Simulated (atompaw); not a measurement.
# A PAW (atompaw) potential for Co, from input to tests

Aim: build the potential from the settings below, then test how well it stands in for the atom: scattering, ghost states and the plane-wave cutoff that it needs.

Program: atompaw 4.2.0.5. Reference atom: LDA (PW92), scalar-relativistic, spherical and spin-unpolarised. All values are calculated.

### 1 Settings

The settings as typed:

```json
{
  "element": "cobalt (Co, Z = 27)",
  "type": "PAW",
  "frozen core": "[Ne]",
  "valence charge": "17",
  "reference configuration": "3s2 3p6 3d7 4s2 4p0",
  "partial waves": "3s (bound): rc 0.95 bohr; 4s (bound): rc 1.90 bohr; 3p (bound): rc 1.25 bohr; 4p (bound, empty): rc 1.55 bohr; 3d (bound): rc 1.00 bohr; 3d channel at 0.7 Ry: rc 1.90 bohr",
  "local potential": "ultrasoft scheme with l = 3 at 0 Ry, radius 1.30 bohr",
  "core correction": "smooth core density matched at 1.10 bohr",
  "augmentation charge": "sinc compensation charge, radius 1.50 bohr; PAW radius 1.90 bohr; waves and projectors: custom polynom gramschmidtortho"
}
```

The outer shells as boxes (Hund's rule for the drawing; the calculation is spin-unpolarised):

```
[Ne] core
3s [↑↓]
3p [↑↓][↑↓][↑↓]
3d [↑↓][↑↓][↑ ][↑ ][↑ ]
4s [↑↓]
4p [  ][  ][  ]
```

### 2 Generation

File Co.input:

```
Co 27
LDA-PW scalarrelativistic loggrid 1500 logderivrange -9 5 351
4 4 3 0 0 0
4 1 0
3 2 7
0 0 0
c
c
v
v
c
v
v
v
2
1.90 1.50 1.30 1.10
n
n
y
0.7
n
custom polynom gramschmidtortho sinc
3 0 ultrasoft
0.95
1.90
1.25
1.55
1.00
1.90
PWSCFOUT
UPFDX 0.0125d0 UPFXMIN -7.d0 UPFZMESH 27.d0
END
```

Command:

```
$ atompaw < Co.input > Co.log
```

Output in the file Co (summary file):

```text
 Completed calculations for Co (AE)

 Exchange-correlation type: LDA, Perdew-Wang correlation

 Radial integration grid is logarithmic 
 r0 =   3.0804019E-04 h =   8.3170852E-03   n =      1500 rmax =   8.0000000E+01

 Scalar relativistic calculation

 AEatom converged in  45 iterations
   nz     =  27.00
   delta  =       1.204771658671E-17

 All Electron Orbital energies:         
  n  l      occupancy      energy
  1  0      2.0000000E+00 -5.5687926E+02
  2  0      2.0000000E+00 -6.5934394E+01
  3  0      2.0000000E+00 -7.4875116E+00
  4  0      2.0000000E+00 -4.1700828E-01
  2  1      6.0000000E+00 -5.6553003E+01
  3  1      6.0000000E+00 -4.8153025E+00
  4  1      0.0000000E+00 -1.0189657E-01
  3  2      7.0000000E+00 -6.2188665E-01

 Total energy
   Total                    :    -2781.55527062131932

 ---
 Completed calculations for Co (SC)

 Exchange-correlation type: LDA, Perdew-Wang correlation

 Radial integration grid is logarithmic 
 r0 =   3.0804019E-04 h =   8.3170852E-03   n =      1500 rmax =   8.0000000E+01

 Scalar relativistic calculation

 SCatom converged in   1 iterations
   nz     =  27.00
   delta  =       2.538472200273E-17

 Valence Electron Orbital energies:         
  n  l      occupancy      energy
   3  0      2.0000000E+00 -7.4875116E+00
   4  0      2.0000000E+00 -4.1700828E-01
   3  1      6.0000000E+00 -4.8153025E+00
   4  1      0.0000000E+00 -1.0189657E-01
   3  2      7.0000000E+00 -6.2188665E-01

 Total energy
   Total                    :    -2781.55527061744488
   Valence                  :     -371.31403519807645

 PAW parameters: 
       lmax =            2
         rc =    1.9107541617758967     
        irc =         1051
   rc_shape =    1.5011906593202948     
    rc_vloc =    1.3032184718467983     
    rc_core =    1.1034619551303648     
   Vloc: Non norm-conserving form with l= 3;e=   0.0000E+00
   Projector type: polynomial pseudization + Gram-Schmidt ortho.
   Sinc^2 compensation charge shape zeroed at   1.5012E+00

 Number of basis functions     6
 No.   n  nodes  l      Energy         Cp coeff         Occ
  1    3    2    0   -0.7487512E+01  0.1000000E+01  0.2000000E+01
  2    4    3    0   -0.4170083E+00  0.1117237E+01  0.2000000E+01
  3    3    1    1   -0.4815302E+01  0.1000000E+01  0.6000000E+01
  4    4    2    1   -0.1018966E+00  0.2895099E+02  0.0000000E+00
  5    3    0    2   -0.6218867E+00  0.1000000E+01  0.7000000E+01
  6  999    1    2    0.7000000E+00 -0.1352425E+00  0.0000000E+00

 Eigenvalues of overlap operator (in the basis of projectors):
    1        4.43722260E-01
    2        4.89682369E-01
    3        1.17794898E+00
    4        2.44142642E+02
    5        4.25534961E+04
    6        1.02930817E+07

 Orbital leakage outside PAW augmentation regions
   orb  is_core?  %out_of_sphere
   1 0    T           0.00
   2 0    T           0.00
   3 0    F           0.27
   4 0    F          80.90
   2 1    T           0.00
   3 1    F           0.78
   4 1    F          94.32
   3 2    F           9.73

 Summary of PAW energies
   Total valence energy     :   -371.31413054095708
   Smooth energy            :     70.25734537282159
   One center               :   -441.57147591377867
   Smooth kinetic           :    104.30328720226530
   Vloc energy              :    -27.15433513022551
   Smooth exch-corr         :    -22.77857828380019
   One-center xc            :    -91.01873360871735
```

Wall time 14 s (1 thread of Intel Xeon Platinum 8259CL at 2.50GHz, shared host).

All-electron and pseudo partial waves u(r) = r·R(r), from the program's wave files:

| r (bohr) | 4p AE | 4p PS | 3s AE | 3s PS |
| --- | --- | --- | --- | --- |
| 0.073 | 0.0745 | -0.0018 | 0.0028 | 0.2508 |
| 0.146 | 0.1029 | -0.0071 | -0.6253 | 0.4920 |
| 0.219 | 0.0582 | -0.0152 | -0.5798 | 0.7144 |
| 0.292 | -0.0150 | -0.0254 | -0.1509 | 0.9097 |
| 0.365 | -0.0850 | -0.0365 | 0.3520 | 1.0708 |
| 0.438 | -0.1370 | -0.0473 | 0.7713 | 1.1923 |
| 0.512 | -0.1675 | -0.0565 | 1.0599 | 1.2717 |
| 0.585 | -0.1771 | -0.0625 | 1.2150 | 1.3061 |
| 0.658 | -0.1703 | -0.0644 | 1.2672 | 1.2986 |
| 0.731 | -0.1511 | -0.0612 | 1.2459 | 1.2537 |
| 0.804 | -0.1233 | -0.0525 | 1.1775 | 1.1785 |
| 0.877 | -0.0898 | -0.0379 | 1.0820 | 1.0820 |
| 0.950 | -0.0529 | -0.0178 | 0.9740 | 0.9740 |
| 1.023 | -0.0145 | 0.0074 | 0.8632 | 0.8632 |
| 1.096 | 0.0244 | 0.0366 | 0.7558 | 0.7558 |
| 1.169 | 0.0628 | 0.0687 | 0.6554 | 0.6554 |
| 1.242 | 0.1001 | 0.1024 | 0.5641 | 0.5641 |
| 1.315 | 0.1359 | 0.1366 | 0.4825 | 0.4825 |
| 1.388 | 0.1699 | 0.1700 | 0.4106 | 0.4106 |
| 1.462 | 0.2024 | 0.2024 | 0.3471 | 0.3471 |
| 1.535 | 0.2325 | 0.2325 | 0.2930 | 0.2930 |
| 1.608 | 0.2606 | 0.2606 | 0.2466 | 0.2466 |
| 1.681 | 0.2867 | 0.2867 | 0.2070 | 0.2070 |
| 1.754 | 0.3109 | 0.3109 | 0.1734 | 0.1734 |
| 1.827 | 0.3332 | 0.3332 | 0.1450 | 0.1450 |
| 1.900 | 0.3537 | 0.3537 | 0.1210 | 0.1210 |

### 3 Does it scatter like the atom?

Taken from the files of the generation run. The phase is arctan(r·u′/u) with u = r·R, unwrapped, with energies in Ry. A pole is an energy at which the radial function vanishes at the test radius. The pseudo phase is shifted by a multiple of π to meet the all-electron one at the reference energy. Levels narrower than the energy grid can be missing from the poles. The last column is the largest difference on the grid between −1 and +1 Ry.

```tsv
channel	radius (bohr)	reference (Ry)	poles AE	poles PS	window around the reference with phases within 0.05 rad (Ry)	largest difference near zero (rad)
s	1.91	-0.42	-7.42	-7.42, 4.16	below 4.0	0.017
p	1.91	-0.10	-4.68	-4.68	the whole range	0.001
d	1.91	-0.62	-0.20	-0.20	below 2.6	0.001
```

Phases (rad) along the scan:

| E (Ry) | s AE | s PS | p AE | p PS |
| --- | --- | --- | --- | --- |
| -9.00 | 1.365 | 1.364 | 1.382 | 1.382 |
| -8.52 | 1.350 | 1.349 | 1.375 | 1.375 |
| -8.04 | 1.315 | 1.314 | 1.367 | 1.368 |
| -7.56 | 0.102 | 0.096 | 1.358 | 1.358 |
| -7.08 | -1.726 | -1.726 | 1.347 | 1.347 |
| -6.60 | -1.765 | -1.766 | 1.332 | 1.332 |
| -6.12 | -1.785 | -1.786 | 1.310 | 1.310 |
| -5.64 | -1.801 | -1.803 | 1.267 | 1.268 |
| -5.16 | -1.818 | -1.819 | 1.091 | 1.092 |
| -4.68 | -1.836 | -1.837 | -1.575 | -1.575 |
| -4.20 | -1.856 | -1.858 | -1.743 | -1.743 |
| -3.72 | -1.880 | -1.882 | -1.791 | -1.791 |
| -3.24 | -1.910 | -1.912 | -1.823 | -1.823 |
| -2.76 | -1.947 | -1.949 | -1.853 | -1.852 |
| -2.28 | -1.997 | -1.999 | -1.884 | -1.884 |
| -1.80 | -2.065 | -2.067 | -1.922 | -1.921 |
| -1.32 | -2.166 | -2.167 | -1.968 | -1.968 |
| -0.84 | -2.326 | -2.326 | -2.031 | -2.031 |
| -0.36 | -2.600 | -2.600 | -2.119 | -2.119 |
| 0.12 | -3.062 | -3.065 | -2.255 | -2.255 |
| 0.60 | -3.620 | -3.633 | -2.479 | -2.478 |
| 1.08 | -4.027 | -4.046 | -2.862 | -2.861 |
| 1.56 | -4.263 | -4.286 | -3.405 | -3.401 |
| 2.04 | -4.404 | -4.429 | -3.880 | -3.874 |
| 2.52 | -4.495 | -4.524 | -4.171 | -4.165 |
| 3.00 | -4.559 | -4.593 | -4.342 | -4.336 |
| 3.48 | -4.607 | -4.647 | -4.450 | -4.444 |
| 3.96 | -4.644 | -4.694 | -4.523 | -4.518 |
| 4.44 | -4.675 | -4.738 | -4.577 | -4.571 |
| 4.92 | -4.702 | -4.784 | -4.619 | -4.612 |

### 4 Plane-wave convergence, by spherical Bessel functions

This step uses the generator's waves and projectors in a separate script. Basis: spherical Bessel functions vanishing at 20 bohr, q² up to the cutoff; potential fixed at the reference.

All-electron valence levels (Ry): 3s -7.4875, 4s -0.4170, 3p -4.8153, 4p -0.1019, 3d -0.6219. The lowest levels of each channel (Ry) by cutoff; the last column sums, over occupied levels, occupation times the distance from the level at 400 Ry. A positive value at high cutoff is not a bound level.

| cutoff (Ry) | s #1 | s #2 | p #1 | p #2 | d #1 | f #1 | Σ f·Δε (mRy) |
| --- | --- | --- | --- | --- | --- | --- | --- |
| 8 | -3.7565 | -0.3808 | -0.2777 | 0.0311 | 0.0640 | 0.1132 | 39561.0 |
| 15 | -6.8993 | -0.4166 | -1.9648 | -0.0654 | 0.0638 | 0.1132 | 23080.1 |
| 25 | -7.4563 | -0.4169 | -4.4449 | -0.1010 | 0.0638 | 0.1132 | 7084.6 |
| 40 | -7.4827 | -0.4170 | -4.8004 | -0.1018 | -0.0265 | 0.1132 | 4266.5 |
| 55 | -7.4851 | -0.4170 | -4.8129 | -0.1019 | -0.4629 | 0.1132 | 1132.0 |
| 70 | -7.4870 | -0.4170 | -4.8137 | -0.1019 | -0.5888 | 0.1132 | 242.1 |
| 100 | -7.4874 | -0.4170 | -4.8152 | -0.1019 | -0.6190 | 0.1132 | 21.0 |
| 140 | -7.4875 | -0.4170 | -4.8153 | -0.1019 | -0.6206 | 0.1132 | 9.0 |
| 200 | -7.4875 | -0.4170 | -4.8153 | -0.1019 | -0.6217 | 0.1132 | 1.3 |
| 230 | -7.4875 | -0.4170 | -4.8153 | -0.1019 | -0.6218 | 0.1132 | 0.8 |
| 300 | -7.4875 | -0.4170 | -4.8153 | -0.1019 | -0.6219 | 0.1132 | 0.1 |
| 400 | -7.4875 | -0.4170 | -4.8153 | -0.1019 | -0.6219 | 0.1132 | 0.0 |

The sum stays within 10 mRy from 140 Ry and within 1 mRy from 230 Ry. The sum leaves out empty levels, which can need more. Ghost test: no level below the all-electron spectrum of its channel (s, p, d, f tested).

### 5 Outcome

| quantity | value |
| --- | --- |
| cutoffs for 10 and 1 mRy, occupied levels | 140 Ry and 230 Ry |
| bound ghosts | none found |
| largest phase difference near zero energy, channels read | 0.017 rad |
| lowest eigenvalue of the overlap (Bessel basis) | 0.318 (d) |
| share of valence orbitals outside the PAW sphere | 3s 0 %, 4s 81 %, 3p 1 %, 4p 94 %, 3d 10 % |
| UPF file | written |

**Reading.** The potential is very hard: the looser tolerance needs 140 Ry. The slowest occupied level is 3d: taken alone it needs 160 Ry to come within 1 mRy, against 80 Ry for 3p. It is free of bound ghosts as far as tested. Near zero energy the phases of the channels with partial waves agree within 0.017 rad.
